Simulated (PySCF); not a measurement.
**C4H13NSSi: runs on many settings**

Aim: see how C4H13NSSi (`CS[SiH2]NC(C)C`) answers to the choice of functional, basis, grid and SCF options.

Computed with PySCF 2.14.0, with density-fitted response routines of our own, on a single molecule, in the gas phase or a continuum. Atoms are numbered from 0 throughout.

### 1 The molecule as given

20 atoms, charge 0, multiplicity 1; geometry from: GFN2-xTB.

Bonds of the start (Å): C0–S1 1.82, S1–Si2 2.15, Si2–N3 1.71, N3–C4 1.45, C4–C5 1.53, C4–C6 1.53, C0–H7 1.09, C0–H8 1.08, C0–H9 1.08, Si2–H10 1.46, Si2–H11 1.46, N3–H12 1.01, C4–H13 1.09, C5–H14 1.09, C5–H15 1.09, C5–H16 1.09, C6–H17 1.09, C6–H18 1.09, C6–H19 1.09.

### 2 Shielding tensors: mPW1PW91/pcSseg-1

The job: settings as JSON, then the geometry in Å.

```
{"job": {"kind": "nmr", "xc": "mPW1PW91", "basis": "pcSseg-1", "pop": false, "scf": {"level_shift": 0.9, "max_cycle": 63}}, "charge": 0, "multiplicity": 1}
C      3.427793     0.204455    -0.353125
S      2.687310     1.475907     0.718072
Si     0.726550     1.592485    -0.144612
N      0.002571     0.065939     0.114622
C     -1.324721    -0.280523    -0.349599
C     -1.399421    -1.783238    -0.610701
C     -2.399169     0.157060     0.645574
H      3.517643     0.593697    -1.362456
H      2.809973    -0.687348    -0.344889
H      4.410494    -0.016222     0.049898
H      0.150878     2.772510     0.494323
H      0.851415     1.764981    -1.589807
H      0.243820    -0.440943     0.956403
H     -1.475778     0.257640    -1.290809
H     -2.368805    -2.047508    -1.024571
H     -0.626415    -2.080821    -1.314739
H     -1.254234    -2.334797     0.316449
H     -2.262320    -0.354154     1.596380
H     -2.332969     1.228737     0.816045
H     -3.389763    -0.077177     0.264809
```

Method: GIAO mPW1PW91/pcSseg-1 NMR shielding, non-relativistic, gas phase.

On the command line:

```
OMP_NUM_THREADS=1 python probes_run.py task.json out
```

One launch serves the whole session: the jobs run in the order shown.

Log:

```text
final grid: 149336 points
cycle   1  E = -902.4776839960  dE =  6.144e-01  |g| = 7.393e-01  |ddm| = 3.700e+00
cycle   2  E = -902.6339744829  dE = -1.563e-01  |g| = 2.473e-01  |ddm| = 6.055e-01
cycle   3  E = -902.6534221385  dE = -1.945e-02  |g| = 1.075e-01  |ddm| = 2.505e-01
cycle   4  E = -902.6585069306  dE = -5.085e-03  |g| = 6.178e-02  |ddm| = 1.532e-01
cycle   5  E = -902.6603996686  dE = -1.893e-03  |g| = 3.637e-02  |ddm| = 9.972e-02
cycle   6  E = -902.6611181520  dE = -7.185e-04  |g| = 2.239e-02  |ddm| = 6.867e-02
cycle   7  E = -902.6614090619  dE = -2.909e-04  |g| = 1.445e-02  |ddm| = 4.661e-02
cycle   8  E = -902.6615345877  dE = -1.255e-04  |g| = 9.822e-03  |ddm| = 3.230e-02
cycle   9  E = -902.6615916937  dE = -5.711e-05  |g| = 6.765e-03  |ddm| = 2.220e-02
cycle  10  E = -902.6616190975  dE = -2.740e-05  |g| = 4.483e-03  |ddm| = 1.548e-02
cycle  11  E = -902.6616313953  dE = -1.230e-05  |g| = 3.190e-03  |ddm| = 1.064e-02
cycle  12  E = -902.6616373571  dE = -5.962e-06  |g| = 2.286e-03  |ddm| = 7.394e-03
cycle  13  E = -902.6616403320  dE = -2.975e-06  |g| = 1.640e-03  |ddm| = 5.193e-03
cycle  14  E = -902.6616418341  dE = -1.502e-06  |g| = 1.147e-03  |ddm| = 3.672e-03
cycle  15  E = -902.6616425796  dE = -7.455e-07  |g| = 8.252e-04  |ddm| = 2.585e-03
cycle  16  E = -902.6616429581  dE = -3.785e-07  |g| = 5.954e-04  |ddm| = 1.836e-03
cycle  17  E = -902.6616431508  dE = -1.927e-07  |g| = 4.385e-04  |ddm| = 1.304e-03
cycle  18  E = -902.6616432522  dE = -1.014e-07  |g| = 3.200e-04  |ddm| = 9.363e-04
cycle  19  E = -902.6616433059  dE = -5.367e-08  |g| = 2.320e-04  |ddm| = 6.754e-04
cycle  20  E = -902.6616433340  dE = -2.816e-08  |g| = 1.695e-04  |ddm| = 4.868e-04
cycle  21  E = -902.6616433489  dE = -1.485e-08  |g| = 1.241e-04  |ddm| = 3.512e-04
cycle  22  E = -902.6616433568  dE = -7.893e-09  |g| = 9.185e-05  |ddm| = 2.544e-04
cycle  23  E = -902.6616433611  dE = -4.276e-09  |g| = 6.764e-05  |ddm| = 1.853e-04
cycle  24  E = -902.6616433634  dE = -2.320e-09  |g| = 4.945e-05  |ddm| = 1.358e-04
cycle  25  E = -902.6616433646  dE = -1.252e-09  |g| = 3.639e-05  |ddm| = 9.920e-05
cycle  26  E = -902.6616433653  dE = -6.783e-10  |g| = 2.684e-05  |ddm| = 7.265e-05
level shift removed, Fock matrix diagonalised once more
converged SCF energy = -902.6616433653

GIAO shielding tensors (ppm)
atom      isotropic    diamagn.    paramagn.     s11        s22        s33       span
  0 C      171.408     251.314     -79.906    159.135    165.334    189.755     30.620
  1 S      680.795    1059.130    -378.335    600.721    640.564    801.101    200.380
  2 Si     374.186     881.136    -506.950    327.554    370.624    424.379     96.825
  3 N      206.991     327.288    -120.297    157.821    205.586    257.566     99.746
  4 C      139.305     241.245    -101.940    119.469    140.136    158.309     38.840
  5 C      157.143     246.772     -89.628    138.024    147.784    185.622     47.598
  6 C      156.660     247.688     -91.028    138.861    146.975    184.143     45.281
  7 H       29.673      29.980      -0.307     24.537     27.081     37.402     12.865
  8 H       29.405      33.010      -3.605     22.612     29.766     35.836     13.225
  9 H       29.787      28.719       1.068     24.096     26.922     38.342     14.246
 10 H       26.540      29.823      -3.283     21.834     25.485     32.301     10.466
 11 H       26.731      31.121      -4.390     23.020     25.514     31.658      8.638
 12 H       31.931      37.089      -5.158     23.988     33.346     38.459     14.472
 13 H       29.022      32.336      -3.314     25.631     28.572     32.863      7.232
 14 H       30.587      29.319       1.267     26.151     27.989     37.620     11.469
 15 H       30.306      30.521      -0.214     26.234     28.661     36.024      9.790
 16 H       30.937      30.794       0.143     28.324     29.091     35.395      7.070
 17 H       30.953      30.580       0.373     28.452     29.091     35.315      6.863
 18 H       30.258      30.423      -0.166     25.928     29.271     35.574      9.646
 19 H       30.575      29.203       1.373     26.225     27.862     37.639     11.414
```

It took 52 s on 1 thread of Arm Neoverse V2, shared host; peak memory 0.87 GiB.

Despite a large level shift, the SCF converged in 26 cycles.

Shifts follow as δ = σ(reference) − σ, with reference shieldings (ppm) from runs at the same level and on the same kind of geometry: ¹H TMS 31.77, ¹³C TMS 186.1, ²⁹Si TMS 347.9, ¹⁵N NH3 266.3. The references are single molecules in the gas phase, so shifts against H2O, NH3, PH3, H3PO4 or CFCl3 are not on the usual liquid scales and can be off by tens of ppm. Atoms listed in one row are averaged.

```
                       atoms                              environment  σ (ppm)  δ (ppm)
                          C4                       sp3 CH bonded to N    139.3     46.8
                      C5, C6                            methyl carbon    156.9     29.2
                          C0                methyl carbon bonded to S    171.4     14.7
                    H10, H11     hydrogen on a silicon bonded to N, S    26.64     5.13
                         H13        hydrogen on an sp3 CH bonded to N    29.02     2.74
                  H7, H8, H9  hydrogen on a methyl carbon bonded to S    29.62     2.14
H14, H15, H16, H17, H18, H19              hydrogen on a methyl carbon    30.60     1.16
                         H12   hydrogen on a nitrogen bonded to C, Si    31.93    -0.17
                          S1                   sulfur bonded to C, Si      681        –
                         Si2              silicon bonded to N, S, 2 H    374.2    -26.3
                          N3              nitrogen bonded to C, Si, H    207.0     59.3
```

The fields below are evaluated on a grid from the run's orbitals.

Frontier orbitals at mPW1PW91/pcSseg-1, with the share of their density that lies nearest to each atom:

```
orbital  energy (eV)                                      lies on
   HOMO        -6.75                                      S1 76 %
   LUMO         0.60  Si2 17 %; H10, H11 about 15 % each; S1 11 %
```

ELF in a plane through or near 7 of the atoms.

Ten even steps from '0' (0.00) to '9' (1.00):
```
0000000000000000000000000000
0000000000000000000000000000
0000000000035300000000000000
0000000000299970000000000000
0000001100399990035100000000
0000057640299970399710000000
0000278985436620699711000000
0000278858611540298678600000
0000026638814883362699900000
0000014873237128597799800000
0001465161027657463134200000
0004885398216742673000000000
0003775799702102535540000000
0000111599700014676541000000
0000000022000024332110000000
0000000000000001000000000000
0000000000000000000000000000
0000000000000000000000000000
0000000000000000000000000000
0000000000000000000000000000
```
The map spans 13.7 Å across and 10.7 Å up, centred on the molecule. Atoms in the plane (x, y in Å): C0 (-3.4, -0.6), N3 (0.0, 0.1), C6 (2.3, 0.8), H8 (-2.6, -1.3), H10 (-0.7, 2.7), H18 (2.0, 1.9), H19 (3.3, 0.7).

log10 of the density (e/Å³) in the same plane.

Ten even steps from '0' (-4.0) to '9' (1.1):
```
0000000000000000000000000000
0000000000112110000000000000
0000000011233321000000000000
0000012223455542222110000000
0000123334466653333321000000
0001244555577654456542100000
0002356676677654578654310000
0002456777787665678765421000
0012456777777876789886531000
0013467776667998787776421000
0024577876567887777654320000
0024678987556766776543210000
0024566777544556787653200000
0012345565433346787653200000
0001223343311345666542100000
0000011111100234444321000000
0000000000000122332210000000
0000000000000001111000000000
0000000000000000000000000000
0000000000000000000000000000
```
The map spans 13.7 Å across and 10.7 Å up, centred on the molecule. Atoms in the plane (x, y in Å): C0 (-3.4, -0.6), N3 (0.0, 0.1), C6 (2.3, 0.8), H8 (-2.6, -1.3), H10 (-0.7, 2.7), H18 (2.0, 1.9), H19 (3.3, 0.7).

On the surface of density 0.002 e/bohr³ the electrostatic potential runs from -1.15 V near S1 to 1.29 V near H12.

### 3 Ultraviolet spectrum: PBE/def2-SVPD

Same as in step 2 but for these lines:

```diff
@@ -1,2 +1,2 @@
-{"job": {"kind": "nmr", "xc": "mPW1PW91", "basis": "pcSseg-1", "pop": false, "scf": {"level_shift": 0.9, "max_cycle": 63}}, "charge": 0, "multiplicity": 1}
+{"job": {"kind": "uv", "xc": "PBE", "basis": "def2-SVPD", "nstates": 6, "ntriplets": 5, "tda": false, "scf": {"conv": 1e-08}, "grid": 4}, "charge": 0, "multiplicity": 1}
 C      3.427793     0.204455    -0.353125
```

With the program's defaults for keys left out, this is: TDDFT PBE/def2-SVPD, vertical, gas phase, core orbitals frozen in the response.

Log:

```text
final grid: 404120 points
cycle   1  E = -901.6383385378  dE =  3.162e-01  |g| = 6.532e-01  |ddm| = 7.246e+00
cycle   2  E = -901.4216514666  dE =  2.167e-01  |g| = 1.128e+00  |ddm| = 2.565e+00
cycle   3  E = -901.7451694632  dE = -3.235e-01  |g| = 1.862e-01  |ddm| = 1.776e+00
cycle   4  E = -901.7537878994  dE = -8.618e-03  |g| = 5.279e-02  |ddm| = 3.767e-01
cycle   5  E = -901.7543892706  dE = -6.014e-04  |g| = 1.616e-02  |ddm| = 1.002e-01
cycle   6  E = -901.7544615451  dE = -7.227e-05  |g| = 5.228e-03  |ddm| = 4.011e-02
cycle   7  E = -901.7544693054  dE = -7.760e-06  |g| = 1.395e-03  |ddm| = 9.977e-03
cycle   8  E = -901.7544697856  dE = -4.802e-07  |g| = 3.256e-04  |ddm| = 2.352e-03
cycle   9  E = -901.7544698102  dE = -2.465e-08  |g| = 1.339e-04  |ddm| = 7.831e-04
cycle  10  E = -901.7544698158  dE = -5.573e-09  |g| = 2.355e-05  |ddm| = 3.255e-04
converged SCF energy = -901.7544698158

Static polarisability (au): isotropic 110.379, principal 93.096 108.074 129.966

Singlet excitations
state   eV       nm        f      main configurations
  1   5.1305    241.7   0.00606   H->L 0.90, H-1->L 0.09
  2   5.2130    237.8   0.01018   H-1->L 0.89, H->L 0.09
  3   5.3211    233.0   0.00292   H->L+1 0.91
  4   5.4212    228.7   0.01117   H-1->L+1 0.84, H->L+2 0.13
  5   5.4780    226.3   0.00303   H->L+2 0.69, H-1->L+2 0.17, H-1->L+1 0.09
  6   5.5904    221.8   0.01310   H-1->L+2 0.80, H->L+2 0.13

Triplet excitations (Tamm-Dancoff, eV): 4.9334 5.0317 5.0727 5.2724 5.3379
```

Wall time 84 s (1 thread of Arm Neoverse V2, shared host); peak memory 0.93 GiB.

Frontier orbitals and where they lie:

```
orbital     eV                       atoms
 HOMO−3  -8.18  C4 22 %, H13 13 %, C6 12 %
 HOMO−2  -7.12  S1 58 %, Si2 14 %, C0 11 %
 HOMO−1  -5.61  N3 34 %, S1 28 %, Si2 10 %
   HOMO  -5.52   S1 44 %, N3 24 %, Si2 8 %
   LUMO  -0.46  Si2 25 %, S1 14 %, H10 9 %
 LUMO+1  -0.25  S1 42 %, C0 17 %, Si2 10 %
 LUMO+2  -0.09   S1 22 %, Si2 20 %, C0 9 %
```

With each of the 6 states as a Gaussian band of 0.4 eV half-width at 1/e, the curve within the window shown has maxima at 230 nm (ε 1,600) L/(mol cm). Beyond the last state computed it falls off for lack of states. The curve at chosen wavelengths:

(nm, ε (L/mol/cm)): (210, 505), (213, 721), (215, 877), (218, 1108), (220, 1249), (223, 1426), (225, 1511), (228, 1584), (230, 1593), (233, 1554), (235, 1495), (238, 1369), (240, 1266), (243, 1095), (245, 977), (248, 802), (250, 692), (253, 542), (255, 453), (258, 339), (260, 276), (263, 198), (265, 157), (268, 109), (270, 84), (273, 56)

Leading natural transition orbitals of singlet state 6: the hole lies on S1 61 %; N3 13 %; the particle on H10 19 %; S1 19 %; H11, H12 about 8 % each.

Leading natural transition orbitals of singlet state 1: the hole lies on N3 43 %; S1 24 %; the particle on H10, H11, H13 about 12 % each; Si2 12 %; S1 11 %.

Ground-state properties from the same run:

```
           property  computed
  dipole moment (D)      2.24
polarisability (Å³)     16.36
 HOMO–LUMO gap (eV)      5.05
      −ε(HOMO) (eV)      5.52
```

(Continued in part 2 of 2.)
